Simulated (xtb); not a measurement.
# CH7NOSSi (SMILES OCN[SiH2]S): a chain of runs

We compute a geometry optimisation (GFN2-xTB), then vibrational wavenumbers, then the harmonic vibrations (GFN2-xTB) of CH7NOSSi. 

The calculation is run with xtb 6.7.1 later snapshot.

**1. Starting point**

The species is CH7NOSSi (12 atoms), meant as a singlet with charge 0. As SMILES, `OCN[SiH2]S`. Geometry: a rough force-field guess. This is one conformer, not always the lowest. The run starts from this shape.

Bond lengths: O1–C2 1.388 Å, C2–N3 1.449 Å, N3–Si4 1.744 Å, Si4–S5 2.140 Å, O1–H6 1.020 Å, C2–H7 1.097 Å, C2–H8 1.130 Å, N3–H9 1.030 Å, Si4–H10 1.413 Å, Si4–H11 1.498 Å, S5–H12 1.376 Å. Some angles: O1–C2–N3 106.2°, C2–N3–Si4 120.9°, N3–Si4–S5 105.2°, O1–C2–H7 111.4°, O1–C2–H8 107.3°, N3–C2–H7 112.5°, N3–C2–H8 113.8°, C2–O1–H6 102.0°, C2–N3–H9 102.4°, Si4–N3–H9 108.3°.

**2. A structure relaxation at GFN2-xTB (run 1)**

Contents of geom.xyz:

```xyz
12
CH7NOSSi
O     -0.95970     0.13510     2.22940
C     -0.07280     0.38380     1.19060
N     -0.40350    -0.56060     0.14210
Si     0.57060    -0.67280    -1.30060
S     -0.07930     0.94520    -2.54200
H     -1.85890     0.14220     1.74790
H     -0.13360     1.42520     0.85260
H      0.97140     0.26050     1.60370
H     -0.35680    -1.46340     0.63540
H      1.93730    -0.60810    -0.94660
H      0.12900    -1.96920    -1.90770
H      0.33320     1.92690    -1.67080
```

The run is started by

```
$ xtb geom.xyz -o vtight | tee geom.out
```

The program printed:

```text
* xtb version 6.7.1
[...]
          :  # basis functions                  39          :
[...]
          :  # electrons                        32          :
[...]
          :  Hamiltonian                  GFN2-xTB          :
[...]
          :  net charge                          0          :
          :  unpaired electrons                  0          :
[...]
   *** convergence criteria satisfied after 13 iterations ***
[...]
   *** GEOMETRY OPTIMIZATION CONVERGED AFTER 48 ITERATIONS ***
[...]
   *** convergence criteria satisfied after 3 iterations ***
[...]
         ::                     SUMMARY                     ::
         :::::::::::::::::::::::::::::::::::::::::::::::::::::
         :: total energy             -17.717321714212 Eh    ::
         :: gradient norm              0.000079758631 Eh/a0 ::
         :: HOMO-LUMO gap              4.962419884576 eV    ::
         ::.................................................::
         :: SCC energy               -17.858095715581 Eh    ::
         :: -> isotropic ES            0.054838039043 Eh    ::
         :: -> anisotropic ES          0.001627670279 Eh    ::
         :: -> anisotropic XC          0.001813117878 Eh    ::
         :: -> dispersion             -0.007947636432 Eh    ::
         :: repulsion energy           0.140774001369 Eh    ::
         :: add. restraining           0.000000000000 Eh    ::
         :: total charge              -0.000000000000 e     ::
         :::::::::::::::::::::::::::::::::::::::::::::::::::::
[...]
          | TOTAL ENERGY              -17.717321714212 Eh   |
          | GRADIENT NORM               0.000079758631 Eh/α |
          | HOMO-LUMO GAP               4.962419884576 eV   |
           -------------------------------------------------
[...]
```

Standard error:

```text
normal termination of xtb
```

It also wrote xtbopt.xyz:

```text
12
 energy: -17.717321714212 gnorm: 0.000079758631 xtb: 6.7.1
O           -1.34272956166691       -0.19700325578932        1.77680126994398
C           -0.18594368096067        0.42358391797915        1.28980568693061
N            0.61178268145166       -0.42004340122520        0.43880003726096
Si           0.30518883963318       -0.69046903819244       -1.23297924426713
S           -0.02324659234206        1.24256800531839       -2.11427438435087
H           -1.94927446709289       -0.35597590134400        1.04417415644330
H           -0.43387758313298        1.33223152102886        0.72564515690961
H            0.39277493838480        0.69722121857901        2.17763651838178
H            0.99996727715243       -1.19650359238802        0.95322538806808
H            1.52527983063911       -1.28365103293811       -1.75553877460292
H           -0.91130220193089       -1.40735782121837       -1.60803887717460
H            1.08828051986561        1.80019938019015       -1.66125693354310
```

It took 0.26 s on 1 thread of Arm Neoverse V2, shared host.

The path in brief:

```csv
step,energy from the first frame kept (eV)
0,0.0000
2,-0.3297
4,-0.3541
6,-0.3695
8,-0.3803
10,-0.3907
12,-0.3946
14,-0.3968
16,-0.3993
18,-0.4041
20,-0.4075
22,-0.4150
24,-0.4183
26,-0.4275
28,-0.4473
30,-0.4570
32,-0.4633
34,-0.4655
36,-0.4662
38,-0.4668
40,-0.4673
42,-0.4674
44,-0.4674
46,-0.4674
47,-0.4675
```

After the run. Bond lengths: O1–C2 1.400 Å, C2–N3 1.440 Å, N3–Si4 1.721 Å, Si4–S5 2.150 Å, O1–H6 0.964 Å, C2–H7 1.098 Å, C2–H8 1.095 Å, N3–H9 1.009 Å, Si4–H10 1.454 Å, Si4–H11 1.461 Å, S5–H12 1.324 Å. Some angles: O1–C2–N3 113.8°, C2–N3–Si4 124.6°, N3–Si4–S5 106.5°, O1–C2–H7 111.0°, O1–C2–H8 105.4°, N3–C2–H7 107.8°, N3–C2–H8 109.5°, C2–O1–H6 109.2°, C2–N3–H9 111.3°, Si4–N3–H9 116.3°.

**3. Vibrational wavenumbers at GFN2-xTB (run 2)**

Contents of geom.xyz:

```xyz
12

O     -1.34273000    -0.19700300     1.77680100
C     -0.18594400     0.42358400     1.28980600
N      0.61178300    -0.42004300     0.43880000
Si     0.30518900    -0.69046900    -1.23297900
S     -0.02324700     1.24256800    -2.11427400
H     -1.94927400    -0.35597600     1.04417400
H     -0.43387800     1.33223200     0.72564500
H      0.39277500     0.69722100     2.17763700
H      0.99996700    -1.19650400     0.95322500
H      1.52528000    -1.28365100    -1.75553900
H     -0.91130200    -1.40735800    -1.60803900
H      1.08828100     1.80019900    -1.66125700
```

The run is started by

```
$ xtb geom.xyz --hess --gfn 2 | tee xtb.out
```

The program printed:

```text
* xtb version 6.7.1
[...]
          :  # basis functions                  39          :
[...]
          :  # electrons                        32          :
[...]
          :  Hamiltonian                  GFN2-xTB          :
[...]
          :  net charge                          0          :
          :  unpaired electrons                  0          :
[...]
   *** convergence criteria satisfied after 12 iterations ***
[...]
         ::                     SUMMARY                     ::
         :::::::::::::::::::::::::::::::::::::::::::::::::::::
         :: total energy             -17.717321714138 Eh    ::
         :: gradient norm              0.000078932302 Eh/a0 ::
         :: HOMO-LUMO gap              4.962445852630 eV    ::
         ::.................................................::
         :: SCC energy               -17.858095604788 Eh    ::
         :: -> isotropic ES            0.054839679835 Eh    ::
         :: -> anisotropic ES          0.001627576245 Eh    ::
         :: -> anisotropic XC          0.001813222057 Eh    ::
         :: -> dispersion             -0.007947656171 Eh    ::
         :: repulsion energy           0.140773890650 Eh    ::
         :: add. restraining           0.000000000000 Eh    ::
         :: total charge               0.000000000000 e     ::
         :::::::::::::::::::::::::::::::::::::::::::::::::::::
[...]
        16        2.0000           -0.3801515             -10.3444 (HOMO)
        17                         -0.1977857              -5.3820 (LUMO)
[...]
          | TOTAL ENERGY              -17.717321714182 Eh   |
          | TOTAL ENTHALPY            -17.625271045317 Eh   |
          | TOTAL FREE ENERGY         -17.666877233423 Eh   |
          | GRADIENT NORM               0.000079460102 Eh/α |
[...]
```

Standard error:

```text
normal termination of xtb
```

Run time: 0.32 s. Hardware: 1 thread of Arm Neoverse V2, shared host.

**4. The harmonic vibrations at GFN2-xTB (intensities PTB) (run 3)**

Contents of mol.xyz:

```xyz
12

O     -1.342730    -0.197003     1.776801
C     -0.185944     0.423584     1.289806
N      0.611783    -0.420043     0.438800
Si     0.305189    -0.690469    -1.232979
S     -0.023247     1.242568    -2.114274
H     -1.949274    -0.355976     1.044174
H     -0.433878     1.332232     0.725645
H      0.392775     0.697221     2.177637
H      0.999967    -1.196504     0.953225
H      1.525280    -1.283651    -1.755539
H     -0.911302    -1.407358    -1.608039
H      1.088281     1.800199    -1.661257
```

The run is started by

```
$ xtb mol.xyz --ptb --raman --hess > mol.out 2> xtb.err
```

The program printed:

```text
* xtb version 6.7.1
[...]
          :  # basis functions                  39          :
[...]
          :  # electrons                        32          :
[...]
          :  Hamiltonian                  GFN2-xTB          :
[...]
          :  net charge                          0          :
          :  unpaired electrons                  0          :
[...]
   *** convergence criteria satisfied after 12 iterations ***
[...]
         ::                     SUMMARY                     ::
         :::::::::::::::::::::::::::::::::::::::::::::::::::::
         :: total energy             -17.717321714138 Eh    ::
         :: gradient norm              0.000078932302 Eh/a0 ::
         :: HOMO-LUMO gap              4.962445852630 eV    ::
         ::.................................................::
         :: SCC energy               -17.858095604788 Eh    ::
         :: -> isotropic ES            0.054839679835 Eh    ::
         :: -> anisotropic ES          0.001627576245 Eh    ::
         :: -> anisotropic XC          0.001813222057 Eh    ::
         :: -> dispersion             -0.007947656171 Eh    ::
         :: repulsion energy           0.140773890650 Eh    ::
         :: add. restraining           0.000000000000 Eh    ::
         :: total charge               0.000000000000 e     ::
         :::::::::::::::::::::::::::::::::::::::::::::::::::::
[...]
        16        2.0000           -0.3801515             -10.3444 (HOMO)
        17                         -0.1977857              -5.3820 (LUMO)
[...]
          | TOTAL ENERGY              -17.717321714182 Eh   |
          | TOTAL ENTHALPY            -17.625271045317 Eh   |
          | TOTAL FREE ENERGY         -17.666877233423 Eh   |
          | GRADIENT NORM               0.000079460102 Eh/α |
[...]
```

Standard error:

```text
normal termination of xtb
```

Run time: 3.1 s. Hardware: 1 thread of Arm Neoverse V2, shared host.

**5. Outcome**

| quantity | value |
| --- | --- |
| run 1, GFN2-xTB: total energy at the end | -17.71732 Eh |
| run 1, GFN2-xTB: dipole moment | 2.51 D |
| run 1, GFN2-xTB: HOMO energy | -10.34 eV |
| run 1, GFN2-xTB: LUMO energy | -5.38 eV |
| run 1, GFN2-xTB: HOMO–LUMO gap | 4.96 eV |
| run 1, GFN2-xTB: dispersion energy | -20.87 kJ/mol |
| run 1, GFN2-xTB: mean polarisability (D4 model) | 77.5 bohr³ |
| run 2, GFN2-xTB: lowest harmonic wavenumber | 50 cm⁻¹ |
| run 2, GFN2-xTB: highest harmonic wavenumber | 3537 cm⁻¹ |
| run 2, GFN2-xTB: zero-point energy | 218.2 kJ/mol |

The optimisation (run 1, GFN2-xTB) took 48 steps and changed the energy by -0.467 eV. All 30 modes (run 2, GFN2-xTB) are real, so the shape is a minimum at this level. Mulliken charges (run 2, GFN2-xTB) run from -0.45 on O1 to +0.51 on Si4. All 30 modes (run 3, GFN2-xTB) are real, so the shape is a minimum at this level.
